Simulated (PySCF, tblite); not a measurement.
# C6H9BrOSi: geometry, infrared bands and NMR shifts

Aim: predict the infrared bands and NMR shifts of C6H9BrOSi (`[SiH3]O[C@@H]1[C@H]2C=C(Br)C[C@H]21`).

The runs use tblite 0.8.0 and PySCF 2.14.0, with density-fitted response routines of our own; the level of theory stands in each step. All values are computed, except where a source is named. Atoms are numbered from 0 throughout.

## 1. Starting geometry

18 atoms, charge 0, multiplicity 1; geometry from: force field or distance geometry start.

Bonds of the start (Å): Si0–O1 1.68, O1–C2 1.44, C2–C3 1.51, C3–C4 1.48, C4–C5 1.34, C5–Br6 1.83, C5–C7 1.51, C7–C8 1.52, C8–C2 1.52, C8–C3 1.50, Si0–H9 1.47, Si0–H10 1.49, Si0–H11 1.48, C2–H12 1.10, C3–H13 1.08, C4–H14 1.07, C7–H15 1.10, C7–H16 1.10, C8–H17 1.08.

## 2. Optimising the geometry with GFN2-xTB

What the job is given:

```
{"job": {"kind": "relax", "xc": "GFN2-xTB", "basis": "xTB"}, "charge": 0, "multiplicity": 1}
Si     3.213400    -0.358400    -0.148000
O      1.838200     0.419000    -0.729400
C      0.634500     0.285700     0.046400
C     -0.383400    -0.701200    -0.479100
C     -1.505700    -1.139000     0.387900
C     -2.351600    -0.139800     0.684700
Br    -3.864400    -0.198000     1.707000
C     -1.872600     1.157800     0.071800
C     -0.604600     0.773900    -0.676700
H      4.356800    -0.048000    -1.019700
H      2.970700    -1.823600    -0.130400
H      3.485900     0.105600     1.235800
H      0.660300     0.491200     1.122700
H     -0.147000    -1.316800    -1.338600
H     -1.623500    -2.153000     0.712200
H     -1.668600     1.913300     0.839500
H     -2.624700     1.544300    -0.629800
H     -0.522500     1.193200    -1.667900
```

Started as:

```sh
> OMP_NUM_THREADS=1 python probes_run.py task.json out
```

This one command runs all jobs of the session in turn.

What it wrote:

```text
step      E/eV     max force
  0    -743.49912    2.149
  1    -743.63248    1.283
  2    -743.71561    0.653
  3    -743.74575    0.465
  4    -743.76715    0.401
  5    -743.78500    0.359
  6    -743.80225    0.401
  7    -743.81901    0.409
  8    -743.83518    0.354
  9    -743.84961    0.288
 10    -743.86078    0.240
 11    -743.86824    0.224
 12    -743.87376    0.139
 13    -743.87859    0.194
 14    -743.88267    0.163
 15    -743.88614    0.134
 16    -743.88902    0.124
 17    -743.89107    0.094
 18    -743.89232    0.082
 19    -743.89318    0.067
 20    -743.89409    0.083
 21    -743.89530    0.089
 22    -743.89666    0.111
 23    -743.89787    0.103
 24    -743.89876    0.068
 25    -743.89943    0.065
 26    -743.89994    0.045
 27    -743.90035    0.056
 28    -743.90073    0.056
 29    -743.90113    0.061
 30    -743.90150    0.043
 31    -743.90177    0.036
 32    -743.90194    0.034
 33    -743.90207    0.032
 34    -743.90221    0.025
 35    -743.90237    0.034
 36    -743.90250    0.031
 37    -743.90259    0.021
 38    -743.90268    0.028
 39    -743.90278    0.028
 40    -743.90289    0.036
 41    -743.90301    0.031
 42    -743.90310    0.018
 43    -743.90316    0.018
 44    -743.90321    0.019
 45    -743.90325    0.022
 46    -743.90330    0.018
 47    -743.90333    0.021
 48    -743.90337    0.015
 49    -743.90339    0.011
 50    -743.90341    0.011
 51    -743.90344    0.018
 52    -743.90347    0.021
 53    -743.90351    0.016
 54    -743.90355    0.015
 55    -743.90358    0.013
 56    -743.90361    0.022
 57    -743.90366    0.024
 58    -743.90372    0.020
 59    -743.90378    0.020
 60    -743.90383    0.019
 61    -743.90388    0.019
 62    -743.90395    0.022
 63    -743.90405    0.027
 64    -743.90416    0.026
 65    -743.90426    0.025
 66    -743.90435    0.025
 67    -743.90444    0.024
 68    -743.90451    0.019
 69    -743.90456    0.013
 70    -743.90458    0.009
 71    -743.90459    0.010
```

The steps of the relaxation: (not every step is listed)

| step | energy from step 0 (eV) | largest force (eV/Å) |
| --- | --- | --- |
| 0 | 0.0000 | 2.1488 |
| 1 | -0.1334 | 1.2834 |
| 2 | -0.2165 | 0.6535 |
| 3 | -0.2466 | 0.4650 |
| 4 | -0.2680 | 0.4007 |
| 5 | -0.2859 | 0.3586 |
| 6 | -0.3031 | 0.4007 |
| 7 | -0.3199 | 0.4093 |
| 8 | -0.3361 | 0.3544 |
| 13 | -0.3795 | 0.1945 |
| 18 | -0.3932 | 0.0824 |
| 23 | -0.3988 | 0.1028 |
| 28 | -0.4016 | 0.0563 |
| 33 | -0.4030 | 0.0315 |
| 38 | -0.4036 | 0.0277 |
| 43 | -0.4040 | 0.0183 |
| 48 | -0.4043 | 0.0152 |
| 53 | -0.4044 | 0.0157 |
| 58 | -0.4046 | 0.0201 |
| 63 | -0.4049 | 0.0267 |
| 66 | -0.4052 | 0.0249 |
| 67 | -0.4053 | 0.0240 |
| 68 | -0.4054 | 0.0194 |
| 69 | -0.4054 | 0.0134 |
| 70 | -0.4055 | 0.0094 |
| 71 | -0.4055 | 0.0101 |

Distances of close pairs at the start and the end, largest changes first:

| bond | before (Å) | after (Å) | change (Å) |
| --- | --- | --- | --- |
| O1–C2 | 1.438 | 1.371 | -0.067 |
| C5–Br6 | 1.827 | 1.887 | +0.061 |
| Si0–O1 | 1.683 | 1.626 | -0.058 |
| Si0–H11 | 1.485 | 1.465 | -0.020 |
| Si0–H10 | 1.485 | 1.465 | -0.020 |
| C2–C8 | 1.515 | 1.496 | -0.019 |
| Si0–H9 | 1.471 | 1.452 | -0.019 |
| C3–C8 | 1.505 | 1.520 | +0.016 |

The next job starts from the end point, and lists it.

## 3. Vibrational analysis with GFN2-xTB

What the job is given:

```
{"job": {"kind": "ir", "xc": "GFN2-xTB", "basis": "xTB"}, "charge": 0, "multiplicity": 1}
Si     3.191539    -0.374137    -0.097685
O      1.802528     0.380101    -0.477688
C      0.550561     0.271944     0.070894
C     -0.411297    -0.736694    -0.520316
C     -1.512397    -1.148871     0.370735
C     -2.271199    -0.099911     0.672050
Br    -3.760632    -0.114334     1.831085
C     -1.849249     1.177965     0.002508
C     -0.603247     0.753538    -0.750921
H      4.046601     0.232175    -1.102832
H      3.067648    -1.828415    -0.228276
H      3.583329    -0.070456     1.280723
H      0.521677     0.418528     1.147727
H     -0.044901    -1.407151    -1.281908
H     -1.652982    -2.157877     0.713245
H     -1.647614     1.963248     0.735112
H     -2.630989     1.543488    -0.668838
H     -0.388134     1.203175    -1.707271
```

What it wrote:

```text
mode    cm-1     km/mol
  1      26.8      0.19
  2      60.7      1.02
  3      98.4      0.65
  4     134.9      1.95
  5     204.0      2.11
  6     269.9      2.78
  7     291.9      0.23
  8     319.9      0.26
  9     343.4      1.11
 10     415.8      2.80
 11     458.4      1.93
 12     601.3     65.81
 13     637.9     73.71
 14     694.1      6.18
 15     744.0    211.36
 16     776.2     44.42
 17     789.5     13.08
 18     799.7    303.30
 19     823.4     24.36
 20     836.9    345.40
 21     896.4      1.38
 22     902.9     26.40
 23     948.2     51.02
 24     973.3     22.69
 25    1020.2     25.74
 26    1023.7      0.38
 27    1052.1      1.14
 28    1058.3      1.46
 29    1061.5     21.95
 30    1130.9      9.42
 31    1160.1      1.51
 32    1205.7    185.66
 33    1208.7    131.96
 34    1263.2      4.97
 35    1280.0      0.88
 36    1283.8     11.58
 37    1406.8     80.34
 38    1456.0      7.31
 39    1648.5     23.30
 40    2224.2    369.56
 41    2256.4    181.26
 42    2359.2    259.03
 43    2948.2     12.41
 44    2971.9     28.15
 45    2975.7     44.10
 46    3087.8     18.66
 47    3099.5     21.84
 48    3140.4     15.83
```

Which atoms move in the most intense modes:

| cm⁻¹ | km/mol | atoms |
| --- | --- | --- |
| 744 | 211.4 | H9 60 %, H11 17 %, H10 16 % |
| 800 | 303.3 | H10 27 %, H9 25 %, H11 25 % |
| 837 | 345.4 | H10 35 %, H11 34 %, Si0 13 % |
| 1206 | 185.7 | O1 21 %, H14 17 %, C2 15 %, C8 12 % |
| 1209 | 132.0 | H14 24 %, O1 20 %, C2 16 %, C3 11 % |
| 2224 | 369.6 | H10 57 %, H11 39 % |
| 2256 | 181.3 | H11 58 %, H10 39 % |
| 2359 | 259.0 | H9 97 % |

## 4. Shielding tensors: PBE0/pcSseg-1

Settings changed since step 3:

```diff
@@ -1,2 +1,2 @@
-{"job": {"kind": "ir", "xc": "GFN2-xTB", "basis": "xTB"}, "charge": 0, "multiplicity": 1}
+{"job": {"kind": "nmr", "xc": "PBE0", "basis": "pcSseg-1"}, "charge": 0, "multiplicity": 1}
 Si     3.191539    -0.374137    -0.097685
```

Method: GIAO PBE0/pcSseg-1 NMR shielding, non-relativistic, gas phase.

What it wrote:

```text
coarse grid: 72256 points
cycle   1  E = -3171.6951940758  dE =  3.638e-01  |g| = 9.576e-01  |ddm| = 4.186e+00
cycle   2  E = -3171.5794164195  dE =  1.158e-01  |g| = 1.095e+00  |ddm| = 1.557e+00
cycle   3  E = -3171.7781377570  dE = -1.987e-01  |g| = 2.669e-01  |ddm| = 1.256e+00
cycle   4  E = -3171.7903073093  dE = -1.217e-02  |g| = 6.948e-02  |ddm| = 2.691e-01
cycle   5  E = -3171.7911094579  dE = -8.021e-04  |g| = 2.682e-02  |ddm| = 9.011e-02
cycle   6  E = -3171.7912826841  dE = -1.732e-04  |g| = 7.291e-03  |ddm| = 2.891e-02
cycle   7  E = -3171.7912935587  dE = -1.087e-05  |g| = 2.086e-03  |ddm| = 8.159e-03
cycle   8  E = -3171.7912946304  dE = -1.072e-06  |g| = 4.879e-04  |ddm| = 2.748e-03
final grid: 151808 points
cycle   9  E = -3171.7913192381  dE = -2.615e-08  |g| = 6.303e-04  |ddm| = 2.878e-03
cycle  10  E = -3171.7913190896  dE =  1.485e-07  |g| = 9.781e-04  |ddm| = 1.844e-03
cycle  11  E = -3171.7913193417  dE = -2.521e-07  |g| = 1.144e-04  |ddm| = 1.128e-03
cycle  12  E = -3171.7913193446  dE = -2.870e-09  |g| = 1.995e-05  |ddm| = 1.085e-04
cycle  13  E = -3171.7913193446  dE = -7.776e-11  |g| = 5.877e-06  |ddm| = 2.340e-05
converged SCF energy = -3171.7913193446

GIAO shielding tensors (ppm)
atom      isotropic    diamagn.    paramagn.     s11        s22        s33       span
  0 Si     386.413     879.944    -493.531    344.842    346.228    468.169    123.327
  1 O      305.393     394.216     -88.823    240.416    327.649    348.114    107.697
  2 C      121.199     244.541    -123.342     87.032     95.834    180.731     93.699
  3 C      151.660     250.723     -99.062    113.368    135.298    206.315     92.947
  4 C       46.404     249.939    -203.535    -53.396     62.517    130.091    183.487
  5 C       43.553     256.963    -213.410    -51.209     67.616    114.252    165.461
  6 Br    2141.924    3119.883    -977.960   1577.205   1969.406   2879.160   1301.955
  7 C      140.171     245.951    -105.779    113.834    139.586    167.093     53.259
  8 C      160.254     252.559     -92.305    129.007    142.715    209.041     80.033
  9 H       26.985      28.870      -1.885     22.976     25.113     32.867      9.891
 10 H       26.798      29.548      -2.750     23.101     25.682     31.613      8.513
 11 H       26.788      28.970      -2.182     23.486     25.047     31.831      8.345
 12 H       29.115      31.451      -2.336     22.022     31.086     34.236     12.214
 13 H       29.691      32.538      -2.847     24.374     27.331     37.368     12.994
 14 H       25.583      30.845      -5.262     22.516     25.490     28.743      6.227
 15 H       29.086      28.794       0.292     24.377     29.426     33.456      9.078
 16 H       28.680      28.304       0.376     23.014     28.493     34.534     11.520
 17 H       29.882      32.380      -2.498     23.533     27.927     38.185     14.651
```

It took 2 min on 1 thread of Arm Neoverse N1, shared host; peak memory 1.1 GiB.

Shifts follow as δ = σ(reference) − σ, with reference shieldings (ppm) from runs at the same level and on the same kind of geometry: 1H TMS 31.72, 13C TMS 186.9, 29Si TMS 349.2, 17O H2O 336.1, 79Br HBr 2622. The references are single molecules in the gas phase, so shifts against H2O, NH3, PH3, H3PO4 or CFCl3 are not on the usual liquid scales and can be off by tens of ppm. Atoms listed in one row are averaged.

| atoms | environment | σ (ppm) | δ (ppm) | δ scaled to CDCl3 |
| --- | --- | --- | --- | --- |
| C5 | fully substituted alkene carbon | 43.6 | 143.4 | 123.2 |
| C4 | alkene CH | 46.4 | 140.5 | 135.2 |
| C2 | three-membered-ring carbon | 121.2 | 65.7 | 62.2 |
| C7 | allylic sp3 CH2 | 140.2 | 46.8 | 43.7 |
| C3 | three-membered-ring carbon | 151.7 | 35.3 | 32.5 |
| C8 | three-membered-ring carbon | 160.3 | 26.7 | 24.1 |
| H14 | hydrogen on an alkene CH | 25.58 | 6.13 | 5.89 |
| H9, H10, H11 | hydrogen on a silicon bonded to O | 26.86 | 4.86 | – |
| H16 | hydrogen on an allylic sp3 CH2 | 28.68 | 3.04 | 2.97 |
| H15 | hydrogen on an allylic sp3 CH2 | 29.09 | 2.63 | 2.59 |
| H12 | hydrogen on a three-membered-ring carbon | 29.11 | 2.60 | 2.56 |
| H13 | hydrogen on a three-membered-ring carbon | 29.69 | 2.03 | 2.02 |
| H17 | hydrogen on a three-membered-ring carbon | 29.88 | 1.84 | 1.84 |
| Si0 | silicon bonded to O, 3 H | 386.4 | -37.3 | – |
| O1 | oxygen bonded to C, Si | 305.4 | 30.7 | – |
| Br6 | bromine bonded to C | 2142 | 480 | – |

The scaled column applies a straight-line fit of computed shieldings to shifts measured in CDCl3, with any fitted terms for Cl, Br or S neighbours (root-mean-square error 0.16 ppm for H, 1.9 ppm for C).

The run also stored atomic charges by several schemes (e):

| atoms | Mulliken | IAO | Hirshfeld | ESP fit |
| --- | --- | --- | --- | --- |
| Si0 | 0.70 | 0.88 | 0.39 | 0.58 |
| O1 | -0.62 | -0.62 | -0.21 | -0.40 |
| C2 | 0.24 | 0.07 | 0.03 | -0.01 |
| C3 | -0.19 | -0.17 | -0.06 | -0.03 |
| C4 | 0.09 | -0.17 | -0.06 | -0.21 |
| C5 | -0.27 | -0.08 | -0.01 | -0.10 |
| Br6 | -0.10 | 0.00 | -0.03 | -0.05 |
| C7 | 0.02 | -0.27 | -0.07 | -0.18 |
| C8 | -0.24 | -0.14 | -0.04 | -0.02 |

Mayer bond orders: Si0–O1 0.95, O1–C2 0.88, C2–C3 0.89, C3–C4 1.01, C4–C5 1.74, C5–Br6 1.03, C5–C7 0.98, C7–C8 1.00, C8–C2 0.90, C8–C3 0.91.

Ring of atoms C2, C3, C8: NICS(0) -38.7, NICS(1) -7.9, NICS(1)zz -20.2 ppm (means of both faces).

The two faces differ (NICS(1)zz -17.6 and -22.7 ppm).

In rings of three or four atoms NICS is ruled by the nearby σ bonds, so it says little on aromaticity.

Ring of atoms C3, C4, C5, C7, C8: NICS(0) -6.5, NICS(1) -4.6, NICS(1)zz -1.8 ppm (means of both faces; NICS(1) differs between them: -6.8 and -2.4).

Orbitals, density, ELF and potential are computed afterwards from the orbital file.

Frontier orbitals at PBE0/pcSseg-1, with the share of their density that lies nearest to each atom:

| orbital | energy (eV) | lies on |
| --- | --- | --- |
| HOMO | -6.58 | C4, C5 about 18 % each; Br6 19 %; C2, C3 about 9 % each |
| LUMO | -0.09 | C4, C5 about 31 % each; H14 9 %; Br6 6 % |

ELF in a plane through or near 7 of the atoms.

Ten even steps from ' ' (0.00) to '@' (1.00):
```
                                                        
                                                        
                                                        
                              ==@@%%--                  
            ::--::          ..%%@@@@##    ..::..        
        ..##@@@@@@==        ..%%@@@@##  ..++**++::      
        --@@@@@@@@**        ..**%%%%--  ::**####==..    
        ::%%@@@@@@==    --==++**--==##----##%%%%**::    
        ..==##++==::  ..**%%++**++%%--++++**##%%**--    
        ----  **..++==--##%%++::..==::++====**##++::    
    ..**@@@@==--..%%**##::::++--==**%%**..  ::==::      
    ::@@@@@@@@----****##==%%##==%%::::++::              
    ::@@@@@@@@--..%%%%**..**##**%%--++@@@@..            
      ==@@@@@@    ++**::  ..==--::--**@@@@--            
        --++==    ....      ..      ::****              
                                                        
                                                        
                                                        
                                                        
                                                        
```
The map spans 13.4 Å across and 10.0 Å up, centred on the molecule. Atoms in the plane (x, y in Å): O1 (-1.8, -0.7), C2 (-0.5, -0.3), C4 (1.4, 1.3), C5 (2.3, 0.5), C7 (2.0, -1.0), H9 (-4.1, -0.9), H14 (1.4, 2.4).

log10 of the density (e/Å³) in the same plane.

Ten even steps from '0' (-4.0) to '9' (2.1):
```
0000000000000000000000000000
0000000000000000000000000000
0000000000000011221000000000
0000011111000123433212110000
0000122222101234554323322100
0001234443222345665444443200
0001345553323345665445543211
0012345654334556876555554311
0012455665445666677655554311
0023456865556665567655543310
0123566767777766666654443200
0123566567976666677653332100
0123555556665566667653210000
0022344334444455555553210000
0012233223333344444442100000
0000111111111222222221000000
0000000000000111111110000000
0000000000000000000000000000
0000000000000000000000000000
0000000000000000000000000000
```
The map spans 13.4 Å across and 10.0 Å up, centred on the molecule. Atoms in the plane (x, y in Å): O1 (-1.8, -0.7), C2 (-0.5, -0.3), C4 (1.4, 1.3), C5 (2.3, 0.5), C7 (2.0, -1.0), H9 (-4.1, -0.9), H14 (1.4, 2.4).

On the surface of density 0.002 e/bohr³ the electrostatic potential runs from -0.91 V near O1 to 1.26 V near H10.

## 5. Outcome

| quantity | value |
| --- | --- |
| strongest single infrared mode (GFN2-xTB) | 2224 cm⁻¹, 370 km/mol |
| zero-point energy (GFN2-xTB) | 80.6 kcal/mol |
| 13C shifts against TMS (PBE0/pcSseg-1) | 143.4, 140.5, 65.7, 46.8, 35.3, 26.7 ppm |
| 1H shifts against TMS (PBE0/pcSseg-1, means over atoms taken as alike) | 6.13, 4.86, 3.04, 2.63, 2.60, 2.03, 1.84 ppm |
| 29Si shifts against TMS (PBE0/pcSseg-1) | -37.3 ppm |
| 17O shifts against H2O (PBE0/pcSseg-1) | 30.7 ppm |
| 79Br shifts against HBr (PBE0/pcSseg-1) | 480 ppm |
| surface potential, least and greatest | -0.91 V and 1.26 V |

Relaxing lowered the energy by 0.405 eV in 71 steps; the close pair that moved most is O1–C2, from 1.438 to 1.371 Å. All 48 modes are real, so the xTB geometry is a minimum. The strongest single mode, at 2224 cm⁻¹, moves mainly H10 and H11. GFN2-xTB is a fitted tight-binding method: band positions and strengths are rough. Its intensities can rank the bands wrongly. C5 stands next to heavy halogen, whose spin-orbit shielding this run leaves out, so the computed shift lies too far downfield, most of all for carbon beside Br or I. H14 (hydrogen on an alkene CH) lies farthest downfield among hydrogen, at 6.13 ppm; olefinic region. At PBE0/pcSseg-1: The widest tensor belongs to Br6: span 1302 ppm, with a paramagnetic part of -978 ppm. Spin-orbit coupling is left out, which matters for shieldings and couplings at and beside the heavy atoms.
